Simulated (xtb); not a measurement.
# C2H7Bi (BiMe2H): GFN2-xTB

What is the energy change on altering one bond length of C2H7Bi (BiMe2H) at GFN2-xTB? 

The calculation is run with xtb 6.7.1.

1 further run of the same task is left out (set aside as unsound or not needed).

## (1) The system as given

The species is C2H7Bi (10 atoms), meant as a singlet with charge 0. As SMILES, `[H][Bi]([CH3])[CH3]`. The shape comes from GFN2-xTB, which is rough for such elements, and wasn't checked as a minimum.

Bond lengths: Bi1–C2 2.272 Å, Bi1–C6 2.271 Å, C2–H3 1.083 Å, C2–H4 1.080 Å, C2–H5 1.082 Å, C6–H7 1.082 Å, C6–H8 1.080 Å, C6–H9 1.083 Å, Bi1–H10 1.781 Å. Some angles: C2–Bi1–C6 92.1°, Bi1–C2–H3 109.7°, Bi1–C2–H4 109.1°, Bi1–C2–H5 110.2°, C2–Bi1–H10 91.4°, C6–Bi1–H10 91.4°, Bi1–C6–H7 110.0°, Bi1–C6–H8 109.2°, Bi1–C6–H9 109.8°, H3–C2–H4 109.4°.

## (2) Energy and forces at GFN2-xTB

mol.xyz

```xyz
10

Bi    -0.36233    -0.62795     1.21956
C      1.53617    -0.61249    -0.02753
H      2.14615     0.23859     0.24805
H      1.27267    -0.54113    -1.07291
H      2.09777    -1.52314     0.13622
C     -1.28922     1.03488    -0.01925
H     -2.36584     1.01911     0.08709
H     -1.03257     0.88997    -1.05825
H     -0.91157     1.99359     0.31302
H     -1.09124    -1.87143     0.17400
```

Run with:

```
$ xtb mol.xyz --json --grad | tee run.log
```

The log of the run:

```text
* xtb version 6.7.1
[...]
          :  # basis functions                  19          :
[...]
          :  # electrons                        20          :
[...]
          :  Hamiltonian                  GFN2-xTB          :
[...]
          :  net charge                          0          :
          :  unpaired electrons                  0          :
[...]
   *** convergence criteria satisfied after 10 iterations ***
[...]
         ::                     SUMMARY                     ::
         :::::::::::::::::::::::::::::::::::::::::::::::::::::
         :: total energy             -10.194957655883 Eh    ::
         :: gradient norm              0.000628045218 Eh/a0 ::
         :: HOMO-LUMO gap              6.805166934392 eV    ::
         ::.................................................::
         :: SCC energy               -10.312338899299 Eh    ::
         :: -> isotropic ES            0.014623498841 Eh    ::
         :: -> anisotropic ES          0.004801195377 Eh    ::
         :: -> anisotropic XC          0.006894956169 Eh    ::
         :: -> dispersion             -0.005218568742 Eh    ::
         :: repulsion energy           0.117381243416 Eh    ::
         :: add. restraining           0.000000000000 Eh    ::
         :: total charge               0.000000000000 e     ::
         :::::::::::::::::::::::::::::::::::::::::::::::::::::
[...]
        10        2.0000           -0.3727980             -10.1444 (HOMO)
        11                         -0.1227127              -3.3392 (LUMO)
[...]
     #   Z          covCN         q      C6AA      α(0)
     1  83 Bi       2.729     0.339   441.988    39.966
     2   6 C        3.663    -0.181    24.349     7.079
     3   1 H        0.928     0.022     2.707     2.573
     4   1 H        0.929     0.036     2.506     2.476
     5   1 H        0.928     0.025     2.659     2.550
     6   6 C        3.663    -0.181    24.352     7.079
     7   1 H        0.928     0.026     2.649     2.545
     8   1 H        0.929     0.036     2.504     2.474
     9   1 H        0.928     0.021     2.718     2.578
    10   1 H        0.940    -0.142     7.289     4.221
[...]
     #   Z sym  total        # sym  WBO       # sym  WBO       # sym  WBO
 ---------------------------------------------------------------------------
     1  83 Bi   2.925 --     2 C    0.979     6 C    0.979    10 H    0.957
     2   6 C    3.981 --     3 H    0.995     5 H    0.994     4 H    0.993
                             1 Bi   0.979
     3   1 H    1.000 --     2 C    0.995
     4   1 H    0.999 --     2 C    0.993
     5   1 H    0.999 --     2 C    0.994
     6   6 C    3.981 --     9 H    0.995     7 H    0.994     8 H    0.993
                             1 Bi   0.979
     7   1 H    0.999 --     6 C    0.994
     8   1 H    0.999 --     6 C    0.993
     9   1 H    1.000 --     6 C    0.995
    10   1 H    0.980 --     1 Bi   0.957
 ---------------------------------------------------------------------------
[...]
molecular dipole:
                 x           y           z       tot (Debye)
 q only:        0.029       0.046       0.640
   full:        0.139       0.236       0.680       1.864
molecular quadrupole (traceless):
[...]
          | TOTAL ENERGY              -10.194957655883 Eh   |
          | GRADIENT NORM               0.000628045218 Eh/α |
          | HOMO-LUMO GAP               6.805166934392 eV   |
           -------------------------------------------------
[...]
```

Standard error:

```text
normal termination of xtb
```

Wall time 0.064 s (1 thread of Intel Xeon Platinum 8175M at 2.50GHz (Skylake/Cascade Lake), shared host).

## (3) The distorted shape at the same level

xtb.inp

```
$chrg 0
$spin 0
$end
```

geom.xyz

```xyz
10

Bi    -0.54534    -0.88329     1.13688
C      1.35316    -0.86783    -0.11021
H      2.14615     0.23859     0.24805
H      1.08967    -0.79647    -1.15559
H      1.91476    -1.77848     0.05354
C     -1.47222     0.77954    -0.10193
H     -2.54884     0.76377     0.00441
H     -1.21558     0.63463    -1.14093
H     -1.09458     1.73825     0.23034
H     -1.27424    -2.12677     0.09132
```

Run with:

```
$ xtb --grad -I xtb.inp --gfn 2 -P 1 -- geom.xyz | tee geom.out
```

The log of the run, shortened:

```text
* xtb version 6.7.1
[...]
          :  # basis functions                  19          :
[...]
          :  # electrons                        20          :
[...]
          :  Hamiltonian                  GFN2-xTB          :
[...]
          :  net charge                          0          :
          :  unpaired electrons                  0          :
[...]
   *** convergence criteria satisfied after 11 iterations ***
[...]
         ::                     SUMMARY                     ::
         :::::::::::::::::::::::::::::::::::::::::::::::::::::
         :: total energy             -10.160430161191 Eh    ::
         :: gradient norm              0.103818375160 Eh/a0 ::
         :: HOMO-LUMO gap              6.632218989672 eV    ::
         ::.................................................::
         :: SCC energy               -10.261139713718 Eh    ::
         :: -> isotropic ES            0.013996824112 Eh    ::
         :: -> anisotropic ES          0.005927146417 Eh    ::
         :: -> anisotropic XC          0.008401535227 Eh    ::
         :: -> dispersion             -0.005589035388 Eh    ::
         :: repulsion energy           0.100709552527 Eh    ::
         :: add. restraining           0.000000000000 Eh    ::
         :: total charge               0.000000000000 e     ::
         :::::::::::::::::::::::::::::::::::::::::::::::::::::
[...]
        10        2.0000           -0.3756126             -10.2209 (HOMO)
        11                         -0.1318830              -3.5887 (LUMO)
[...]
molecular dipole:
                 x           y           z       tot (Debye)
 q only:       -0.106      -0.059       0.610
   full:        0.009       0.111       0.643       1.659
molecular quadrupole (traceless):
[...]
          | TOTAL ENERGY              -10.160430161191 Eh   |
          | GRADIENT NORM               0.103818375160 Eh/α |
          | HOMO-LUMO GAP               6.632218989672 eV   |
           -------------------------------------------------
[...]
```

Standard error:

```text
normal termination of xtb
```

It took 0.064 s on 1 thread of Intel Xeon Platinum 8175M at 2.50GHz (Skylake/Cascade Lake), shared host.

## (4) Results

At GFN2-xTB:

| quantity | value |
| --- | --- |
| first shape: total energy | -10.19496 Eh |
| first shape: dipole moment | 1.86 D |
| first shape: HOMO energy | -10.14 eV |
| first shape: LUMO energy | -3.34 eV |
| first shape: HOMO–LUMO gap | 6.81 eV |
| first shape: dispersion energy | -13.70 kJ/mol |
| first shape: largest force on an atom | 0.019 eV/Å |
| first shape: mean polarisability (D4 model) | 73.5 bohr³ |
| distorted shape: total energy | -10.16043 Eh |
| distorted shape: dipole moment | 1.66 D |
| distorted shape: HOMO energy | -10.22 eV |
| distorted shape: LUMO energy | -3.59 eV |
| distorted shape: HOMO–LUMO gap | 6.63 eV |
| distorted shape: dispersion energy | -14.67 kJ/mol |
| distorted shape: largest force on an atom | 4.190 eV/Å |
| distorted shape: mean polarisability (D4 model) | 76.7 bohr³ |
| energy change with the C2–H3 bond stretched from 1.083 to 1.408 Å | 0.940 eV |

**Reading.** With the C2–H3 bond stretched from 1.083 to 1.408 Å the energy rises by 0.94 eV (90.7 kJ/mol). Mulliken charges (first shape) run from -0.18 on C6 to +0.34 on Bi1. Mulliken charges (distorted shape) run from -0.18 on C6 to +0.35 on Bi1.
